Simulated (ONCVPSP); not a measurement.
# Pseudopotential generation for Mo: ONCV, PBE

Aim: build the potential from the settings below, then test how well it stands in for the atom: other configurations, scattering, ghost states and the plane-wave cutoff that it needs.

Method: ONCVPSP 4.0.1.1 (patched build), PBE, scalar-relativistic.

## 1. The design

The settings as typed:

```
element                 : molybdenum (Mo, Z = 42)
type                    : optimised norm-conserving Vanderbilt (ONCV)
frozen core             : [Ar] 3d10
valence charge          : 14
reference configuration : 4s2 4p6 4d5 5s1
partial waves           : 4s+5s: rc 2.00 bohr, ncon 3, nbas 7, qcut 7.1 1/bohr, 2 projectors; 4p: rc 1.55 bohr, ncon 4, nbas 8, qcut 7.8 1/bohr, 3 projectors, debl 0.5 Ha; 4d: rc 2.20 bohr, ncon 4, nbas 9, qcut 3.3 1/bohr, 3 projectors, debl 1.2 Ha
local potential         : polynomial inside 1.50 bohr (lpopt 5, dvloc0 3 Ha)
core correction         : Teter function, fcfact 5.25, rcfact 1.65
```

## 2. Generating the potential

Mo.dat reads:

```
# ATOM AND REFERENCE CONFIGURATION
# atsym  z   nc   nv     iexc    psfile
  Mo 42.00    6    4        4      upf
#
#   n    l    f
    1    0    2.00
    2    0    2.00
    2    1    6.00
    3    0    2.00
    3    1    6.00
    3    2   10.00
    4    0    2.00
    4    1    6.00
    4    2    5.00
    5    0    1.00
#
# PSEUDOPOTENTIAL AND OPTIMIZATION
# lmax
    2
#
#   l,   rc,      ep,       ncon, nbas, qcut
    0    2.00    0.00    3    7    7.10
    1    1.55    0.00    4    8    7.80
    2    2.20    0.00    4    9    3.30
#
# LOCAL POTENTIAL
# lloc, lpopt,  rc(5),   dvloc0
    4    5    1.50    3.00
#
# VANDERBILT-KLEINMAN-BYLANDER PROJECTORs
# l, nproj, debl
    0    2    2.50
    1    3    0.50
    2    3    1.20
#
# MODEL CORE CHARGE
# icmod, fcfact, rcfact
    3    5.25    1.65
#
# LOG DERIVATIVE ANALYSIS
# epsh1, epsh2, depsh
   -4.00    5.00    0.02
#
# OUTPUT GRID
# rlmax, drl
    6.00    0.01
#
# TEST CONFIGURATIONS
# ncnf
    4
# nvcnf
#   n    l    f
    4
    4    0    2.00
    4    1    6.00
    4    2    5.00
    5    0    0.00
#
    4
    4    0    2.00
    4    1    6.00
    4    2    4.00
    5    0    0.00
#
    4
    4    0    2.00
    4    1    6.00
    4    2    3.00
    5    0    0.00
#
    4
    4    0    2.00
    4    1    5.00
    4    2    5.00
    5    0    1.00
#
```

Command:

```
oncvpsp.x < Mo.dat > Mo.out
```

What the program wrote to Mo.out (without the consistency checks and plot data):

```text
ONCVPSP  (Optimized Norm-Conservinng Vanderbilt PSeudopotential)
scalar-relativistic version 4.0.1.1, modified

#   n    l    f        energy (Ha)
    1    0    2.00    -7.2847040E+02
    2    0    2.00    -1.0288456E+02
    2    1    6.00    -9.1975058E+01
    3    0    2.00    -1.7512271E+01
    3    1    6.00    -1.3936975E+01
    3    2   10.00    -8.1208295E+00
    4    0    2.00    -2.3647141E+00
    4    1    6.00    -1.4143201E+00
    4    2    5.00    -1.3792070E-01
    5    0    1.00    -1.5018184E-01

Reference configufation results
  iterations    29
  all-electron total energy (Ha)   -4.04861934D+03

Begin loop to  construct optimized pseudo wave functions
and semi-local pseudopoentials for all angular momenta

Calculating optimized projector #   1

 for l=   0

    Fraction of norm inside rc  0.976239
    Optimizing pswf for qcut=   7.09 a_B^-1,  ecut=  25.14 Ha
    Residual kinetic energy error=  1.16D-07 Ha

    Energy error per electron        Cutoff
         Ha          eV             Ha
         0.01000     0.27211        9.75
         0.00100     0.02721       14.63
         0.00010     0.00272       18.10
         0.00001     0.00027       20.69

Calculating optimized projector #   2

 for l=   0

    Fraction of norm inside rc  0.080440
    Optimizing pswf for qcut=   7.09 a_B^-1,  ecut=  25.14 Ha
    Residual kinetic energy error=  6.45D-08 Ha

    Energy error per electron        Cutoff
         Ha          eV             Ha
         0.01000     0.27211        3.96
         0.00100     0.02721       12.78
         0.00010     0.00272       16.98
         0.00001     0.00027       20.10

WARNING wellstate: negative energy specified for n= 5 l=  1
WARNING scattering state with energy  0.25000000
WARNING will be used for the first projector

   Wellstate for l =  1  n =  5
     eigenvalue =   0.2500
     asymptotic potential =   0.7500
     half-point radius =  3.8863

   Wellstate for l =  1  n =  6
     eigenvalue =   0.7500
     asymptotic potential =   1.2500
     half-point radius =  5.4712

Calculating optimized projector #   1

 for l=   1

    Fraction of norm inside rc  0.783221
    Optimizing pswf for qcut=   7.80 a_B^-1,  ecut=  30.38 Ha
    Residual kinetic energy error=  1.54D-05 Ha

    Energy error per electron        Cutoff
         Ha          eV             Ha
         0.01000     0.27211        9.37
         0.00100     0.02721       21.41
         0.00010     0.00272       26.42
         0.00001     0.00027       37.49

Calculating optimized projector #   2

 for l=   1

    Fraction of norm inside rc  0.074222
    Optimizing pswf for qcut=   7.80 a_B^-1,  ecut=  30.38 Ha
    Residual kinetic energy error=  9.74D-06 Ha

    Energy error per electron        Cutoff
         Ha          eV             Ha
         0.01000     0.27211        7.89
         0.00100     0.02721       18.28
         0.00010     0.00272       25.35
         0.00001     0.00027       30.69

Calculating optimized projector #   3

 for l=   1

    Fraction of norm inside rc  0.044473
    Optimizing pswf for qcut=   7.80 a_B^-1,  ecut=  30.38 Ha
    Residual kinetic energy error=  9.32D-06 Ha

    Energy error per electron        Cutoff
         Ha          eV             Ha
         0.01000     0.27211        7.67
         0.00100     0.02721       16.99
         0.00010     0.00272       25.16
         0.00001     0.00027       30.45

   Wellstate for l =  2  n =  6
     eigenvalue =   1.0621
     asymptotic potential =   1.5621
     half-point radius =  5.6277

   Wellstate for l =  2  n =  6
     eigenvalue =   2.2621
     asymptotic potential =   2.7621
     half-point radius =  3.7660

Calculating optimized projector #   1

 for l=   2

    Fraction of norm inside rc  0.674012
    Optimizing pswf for qcut=   3.30 a_B^-1,  ecut=   5.44 Ha
    Residual kinetic energy error=  1.31D-01 Ha

    Energy error per electron        Cutoff
         Ha          eV             Ha
         0.01000     0.27211       34.85
         0.00100     0.02721       61.93
         0.00010     0.00272       75.93
         0.00001     0.00027      105.59

Calculating optimized projector #   2

 for l=   2

    Fraction of norm inside rc  0.102131
    Optimizing pswf for qcut=   3.30 a_B^-1,  ecut=   5.44 Ha
    Residual kinetic energy error=  1.18D-01 Ha

    Energy error per electron        Cutoff
         Ha          eV             Ha
         0.01000     0.27211        8.85
         0.00100     0.02721       19.39
         0.00010     0.00272       64.92
         0.00001     0.00027       83.96

Calculating optimized projector #   3

 for l=   2

    Fraction of norm inside rc  0.212619
    Optimizing pswf for qcut=   3.30 a_B^-1,  ecut=   5.44 Ha
    Residual kinetic energy error=  5.59D-01 Ha

    Energy error per electron        Cutoff
         Ha          eV             Ha
         0.01000     0.27211       11.31
         0.00100     0.02721       24.91
         0.00010     0.00272       63.96
         0.00001     0.00027       92.24

Construct Vanderbilt / Kleinmman-Bylander projectors

B matrix Hermiticity error, ll=   0
   1   2    1.8381E-04

  Orthonormal projector coefficients  3.9848E+00 -2.3677E-01

B matrix Hermiticity error, ll=   1
   1   2    1.7593E-04
   1   3   -1.8624E-04
   2   3    1.8497E-05

  Orthonormal projector coefficients  2.3578E+01  2.7610E+00 -7.2524E-01

B matrix Hermiticity error, ll=   2
   1   2   -7.3894E-05
   1   3   -1.6521E-04
   2   3   -6.3939E-05

  Orthonormal projector coefficients  7.1211E+01 -2.3638E+00 -1.4386E+00

Model core correction analysis
  based on d2Exc/dn_idn_j

d2excae - all-electron derivatives

   -3.422041D-02   -3.019414D-02   -1.491491D-02   -1.785671D-03
   -3.019437D-02   -2.833954D-02   -1.654481D-02   -2.282650D-03
   -1.491511D-02   -1.654491D-02   -1.787480D-02   -1.123447D-02
   -1.785472D-03   -2.282057D-03   -1.123160D-02   -2.759604D-02

d2excps - pseudofunction derivatives with no core correction

   -4.637154D-02   -3.411074D-02   -1.189494D-02   -2.901250D-03
   -3.411160D-02   -3.178900D-02   -1.519315D-02   -2.606990D-03
   -1.189491D-02   -1.519303D-02   -2.024643D-02   -1.104973D-02
   -2.902088D-03   -2.606469D-03   -1.104689D-02   -2.757748D-02

rms 2nd derivative error    3.712516E-03

rmatch, rhocmatch    0.7666   10.1903

Teter function model core charge with specified parameters

d2excps - pseudofunction derivatives with core correction

   -2.545083D-02   -2.292230D-02   -1.047186D-02   -1.485225D-03
   -2.292223D-02   -2.353693D-02   -1.402797D-02   -1.969262D-03
   -1.047166D-02   -1.402776D-02   -2.016338D-02   -1.098825D-02
   -1.485006D-03   -1.968686D-03   -1.098541D-02   -2.746569D-02

rms 2nd derivative error    4.059271E-03

Pseudoatom total energy  -67.816376

Diagnostic tests using Vanderbilt-Kleinman-Bylander pseudopotentials
  1 or more projectors used as specified by nproj input data

   l    rcore       rmatch      e in        delta e   norm test  slope test

   0   2.0084357   2.0694161  -2.3647141   0.0000005   1.0001907   1.0001755
   0   2.0084357   2.0694161  -0.1501818   0.0000023   1.0000235   1.0000085

   1   1.5529045   1.6000541  -1.4143201  -0.0000072   1.0001218   1.0001384
   1   1.5529045   1.6000541   0.2500000   0.0000058   1.0002934   1.0002934
   1   1.5529045   1.6000541   0.7500000   0.0000137   1.0003237   1.0003237

   2   2.2101697   2.2772752  -0.1379207  -0.0000044   1.0000579   1.0000452
   2   2.2101697   2.2772752   1.0620793   0.0000088   1.0001757   1.0001757
   2   2.2101697   2.2772752   2.2620793   0.0000347   1.0001784   1.0001784

 Testing for bound ghosts
   n   l    E NL Schr. Eq   E Basis Diag.   E Cutoff

   1   0       -2.364714       -2.364709     47.37
   2   0       -0.150180       -0.119845     47.37

   2   1       -1.414327       -1.414249    164.05

   3   2       -0.137925       -0.136115    113.46

 Testing for highly-localized positive-energy ghosts
       l    <radius>/rc     E Basis Diag.   E Cutoff

       2        0.491945      127.631436    113.46  WARNING - GHOST(+)

Test configuration 0

   n   l     f        eae           eps        diff
   1   0  2.0000 -728.47039780
   2   0  2.0000 -102.88456092
   2   1  6.0000  -91.97505839
   3   0  2.0000  -17.51227143
   3   1  6.0000  -13.93697492
   3   2 10.0000   -8.12082945
   4   0  2.0000   -2.36471407   -2.36471358    4.88D-07
   4   1  6.0000   -1.41432009   -1.41432725   -7.16D-06
   4   2  5.0000   -0.13792070   -0.13792512   -4.43D-06
   5   0  1.0000   -0.15018184   -0.15017957    2.27D-06

    Total energies and differences
      AE_ref= -4.04861934D+03  AE_tst= -4.04861934D+03  dif=  0.00D+00
      PS_ref= -6.78163759D+01  PS_tst= -6.78163759D+01  dif=  1.42D-14
      PSP excitation error= -1.42D-14

Test configuration 1

   n   l     f        eae           eps        diff
   1   0  2.0000 -728.71926635
   2   0  2.0000 -103.12951684
   2   1  6.0000  -92.22026278
   3   0  2.0000  -17.75824307
   3   1  6.0000  -14.18292710
   3   2 10.0000   -8.36647840
   4   0  2.0000   -2.61340332   -2.61675889   -3.36D-03
   4   1  6.0000   -1.66434364   -1.66597222   -1.63D-03
   4   2  5.0000   -0.38270971   -0.38343462   -7.25D-04

    Total energies and differences
      AE_ref= -4.04861934D+03  AE_tst= -4.04836612D+03  dif=  2.53D-01
      PS_ref= -6.78163759D+01  PS_tst= -6.75632215D+01  dif=  2.53D-01
      PSP excitation error=  6.20D-05

Test configuration 2

   n   l     f        eae           eps        diff
   1   0  2.0000 -729.15509199
   2   0  2.0000 -103.56975447
   2   1  6.0000  -92.66017218
   3   0  2.0000  -18.19629598
   3   1  6.0000  -14.62097519
   3   2 10.0000   -8.80496008
   4   0  2.0000   -3.04115194   -3.04061634    5.36D-04
   4   1  6.0000   -2.08554804   -2.08499236    5.56D-04
   4   2  4.0000   -0.76537044   -0.76386048    1.51D-03

    Total energies and differences
      AE_ref= -4.04861934D+03  AE_tst= -4.04779792D+03  dif=  8.21D-01
      PS_ref= -6.78163759D+01  PS_tst= -6.69950002D+01  dif=  8.21D-01
      PSP excitation error=  4.27D-05

Test configuration 3

   n   l     f        eae           eps        diff
   1   0  2.0000 -729.67518224
   2   0  2.0000 -104.09668637
   2   1  6.0000  -93.18668284
   3   0  2.0000  -18.71737570
   3   1  6.0000  -15.14202315
   3   2 10.0000   -9.32684735
   4   0  2.0000   -3.53901479   -3.52793664    1.11D-02
   4   1  6.0000   -2.57322110   -2.56470558    8.52D-03
   4   2  3.0000   -1.20928239   -1.19867435    1.06D-02

    Total energies and differences
      AE_ref= -4.04861934D+03  AE_tst= -4.04681509D+03  dif=  1.80D+00
      PS_ref= -6.78163759D+01  PS_tst= -6.60174873D+01  dif=  1.80D+00
      PSP excitation error=  5.36D-03

Test configuration 4

   n   l     f        eae           eps        diff
   1   0  2.0000 -728.98941831
   2   0  2.0000 -103.37599969
   2   1  6.0000  -92.46932859
   3   0  2.0000  -17.99668132
   3   1  6.0000  -14.42133849
   3   2 10.0000   -8.60401582
   4   0  2.0000   -2.79889943   -2.82468907   -2.58D-02
   4   1  5.0000   -1.83621014   -1.85306246   -1.69D-02
   4   2  5.0000   -0.50517840   -0.50296981    2.21D-03
   5   0  1.0000   -0.41155152   -0.41327133   -1.72D-03

    Total energies and differences
      AE_ref= -4.04861934D+03  AE_tst= -4.04700358D+03  dif=  1.62D+00
      PS_ref= -6.78163759D+01  PS_tst= -6.61915172D+01  dif=  1.62D+00
      PSP excitation error= -9.10D-03
```

It took 7.2 s on 1 thread of Neoverse-N1, shared host.

The projector energies used in the p channel were -1.414, 0.250, 0.750 Ha; the program set a typed value aside.

All-electron and pseudo partial waves u(r) = r·R(r), from the program's wave files:

| r (bohr) | 4s AE | 4s PS | 4p AE | 4p PS |
| --- | --- | --- | --- | --- |
| 0.110 | 0.3772 | 0.1505 | 0.2698 | 0.0232 |
| 0.220 | -0.2783 | 0.3010 | -0.3270 | 0.0912 |
| 0.330 | -0.5952 | 0.4502 | -0.5285 | 0.1992 |
| 0.440 | -0.3183 | 0.5942 | -0.2944 | 0.3386 |
| 0.550 | 0.1661 | 0.7265 | 0.0972 | 0.4966 |
| 0.660 | 0.6031 | 0.8391 | 0.4675 | 0.6564 |
| 0.770 | 0.9024 | 0.9241 | 0.7458 | 0.7994 |
| 0.880 | 1.0604 | 0.9751 | 0.9204 | 0.9096 |
| 0.990 | 1.1049 | 0.9890 | 1.0044 | 0.9766 |
| 1.100 | 1.0707 | 0.9670 | 1.0189 | 0.9972 |
| 1.210 | 0.9889 | 0.9137 | 0.9853 | 0.9748 |
| 1.320 | 0.8831 | 0.8368 | 0.9217 | 0.9187 |
| 1.430 | 0.7697 | 0.7453 | 0.8419 | 0.8415 |
| 1.540 | 0.6587 | 0.6481 | 0.7555 | 0.7554 |
| 1.650 | 0.5559 | 0.5523 | 0.6689 | 0.6689 |
| 1.760 | 0.4642 | 0.4633 | 0.5862 | 0.5862 |
| 1.870 | 0.3843 | 0.3841 | 0.5096 | 0.5096 |
| 1.980 | 0.3160 | 0.3159 | 0.4402 | 0.4402 |
| 2.090 | 0.2584 | 0.2583 | 0.3783 | 0.3783 |
| 2.200 | 0.2104 | 0.2103 | 0.3238 | 0.3238 |
| 2.310 | 0.1706 | 0.1706 | 0.2762 | 0.2762 |
| 2.420 | 0.1380 | 0.1379 | 0.2349 | 0.2349 |
| 2.530 | 0.1113 | 0.1112 | 0.1994 | 0.1993 |
| 2.640 | 0.0895 | 0.0895 | 0.1688 | 0.1688 |
| 2.750 | 0.0719 | 0.0719 | 0.1428 | 0.1427 |
| 2.860 | 0.0577 | 0.0577 | 0.1205 | 0.1205 |

Densities times 4π (e/bohr³); a dash where the program caps the true core:

| r (bohr) | pseudo valence | true core | model core |
| --- | --- | --- | --- |
| 0.110 | 4.17 | – | 52.23 |
| 0.330 | 6.119 | – | 43.08 |
| 0.550 | 8.728 | – | 29.09 |
| 0.770 | 10.06 | 9.864 | 15.82 |
| 0.990 | 9.089 | 1.114 | 6.718 |
| 1.210 | 6.586 | 0.1285 | 2.106 |
| 1.430 | 4.294 | 0.01549 | 0.434 |
| 1.650 | 2.546 | 0.00195 | 0.04269 |
| 1.870 | 1.287 | 0.0002551 | 0.0001372 |
| 2.090 | 0.6957 | 3.448e-05 | 0.001124 |
| 2.310 | 0.4288 | 4.769e-06 | 0.000386 |
| 2.530 | 0.2802 | 6.408e-07 | 2.408e-07 |
| 2.750 | 0.1914 | 1e-07 | 5.068e-05 |

## 3. The configuration tests of the same run

Energies count from the reference configuration 4s2 4p6 4d5 5s1; the error is all-electron less pseudo.

```csv
valence configuration,charge,ΔE all-electron (eV),error AE − PS (meV)
4s2 4p6 4d5 5s0,+1,6.890,+1.7
4s2 4p6 4d4 5s0,+2,22.352,+1.2
4s2 4p6 4d3 5s0,+3,49.096,+146
4s2 4p5 4d5 5s1,+1,43.967,-248
```

## 4. Scattering by logarithmic derivatives

Taken from the files of the generation run. The phase is arctan(r·R′/R) of the radial function R, unwrapped, with energies in Ha. A pole is an energy at which the radial function vanishes at the test radius. The pseudo phase is shifted by a multiple of π to meet the all-electron one at the reference energy. Levels narrower than the energy grid can be missing from the poles. The last column is the largest difference on the grid between −0.5 and +0.5 Ha.

| channel | radius (bohr) | reference (Ha) | poles AE | poles PS | window around the reference with phases within 0.05 rad (Ha) | largest difference near zero (rad) |
| --- | --- | --- | --- | --- | --- | --- |
| s | 2.03 | -0.15 | -2.20, 3.70 | -2.20, 3.54 | below 4.8 | 0.001 |
| p | 1.57 | -1.41 | -0.16 | -0.16 | the whole range | 0.000 |
| d | 2.24 | -0.14 | 0.37, 4.67 | 0.37, 4.66 | the whole range | 0.000 |

Phases (rad) along the scan:

| E (Ha) | s AE | s PS | d AE | d PS |
| --- | --- | --- | --- | --- |
| -3.98 | 1.299 | 1.298 | 1.379 | 1.379 |
| -3.50 | 1.245 | 1.245 | 1.363 | 1.363 |
| -3.02 | 1.108 | 1.108 | 1.343 | 1.343 |
| -2.54 | -0.520 | -0.521 | 1.314 | 1.314 |
| -2.06 | -1.659 | -1.659 | 1.273 | 1.273 |
| -1.58 | -1.807 | -1.807 | 1.204 | 1.204 |
| -1.10 | -1.921 | -1.921 | 1.059 | 1.059 |
| -0.62 | -2.082 | -2.082 | 0.518 | 0.518 |
| -0.14 | -2.412 | -2.412 | -1.109 | -1.109 |
| 0.34 | -3.191 | -3.192 | -1.558 | -1.558 |
| 0.82 | -3.993 | -3.996 | -1.754 | -1.754 |
| 1.30 | -4.332 | -4.335 | -1.997 | -1.997 |
| 1.78 | -4.486 | -4.490 | -2.725 | -2.725 |
| 2.26 | -4.573 | -4.578 | -4.015 | -4.015 |
| 2.74 | -4.632 | -4.638 | -4.402 | -4.402 |
| 3.22 | -4.676 | -4.685 | -4.543 | -4.543 |
| 3.70 | -4.712 | -4.726 | -4.619 | -4.619 |
| 4.18 | -4.746 | -4.769 | -4.670 | -4.671 |
| 4.66 | -4.781 | -4.822 | -4.712 | -4.712 |

## 5. Plane-wave cutoff and ghosts

From the same output: the cutoffs (Ha) at which the residual kinetic energy of the hardest occupied pseudo-wave falls to 1 and 0.1 mHa per electron are 62 Ha and 76 Ha.

The program's own ghost test: no bound ghost flagged; GHOST(+) flagged for d at 3473.0 eV.

Cutoff (Ha) at which the first wave of each channel reaches a given error (Ha per electron):

| error | s | p | d |
| --- | --- | --- | --- |
| 1.0e-02 | 9.7 | 9.4 | 34.9 |
| 3.2e-03 | 12.6 | 17.1 | 56.4 |
| 1.0e-03 | 14.6 | 21.4 | 61.9 |
| 3.2e-04 | 16.4 | 24.2 | 65.7 |
| 1.0e-04 | 18.1 | 26.4 | 75.9 |
| 3.2e-05 | 19.4 | 29.1 | 87.5 |
| 1.0e-05 | 20.7 | 37.5 | 105.6 |

## 6. What came out

| quantity | value |
| --- | --- |
| cutoffs for 1 and 0.1 mHa per electron, occupied waves | 62 Ha and 76 Ha |
| bound ghosts | none found |
| GHOST(+) flags | none at low energy (1 near or above the test basis's cutoff) |
| largest test error (AE − PS) | -248 meV, for 4s2 4p5 4d5 5s1 |
| largest phase difference near zero energy, channels read | 0.001 rad |
| rms error of d²Exc/dn², without and with the model core | 3.71 and 4.06 mHa |
| projector energies reset by the program | p: -1.414, 0.250, 0.750 Ha |

**Reading.** The worst unpolarised test, 4s2 4p5 4d5 5s1, is off by 248 meV on 44.0 eV; by total energies transferability rates as poor. By its cutoff, 62 Ha for the looser tolerance, it is hard. At the looser tolerance the 4d wave is the slowest; 4p needs 21 Ha. No bound ghost shows below the valence levels. Near zero energy the phases of the channels with partial waves agree within 0.001 rad. All of this concerns the isolated atom, not yet a solid.
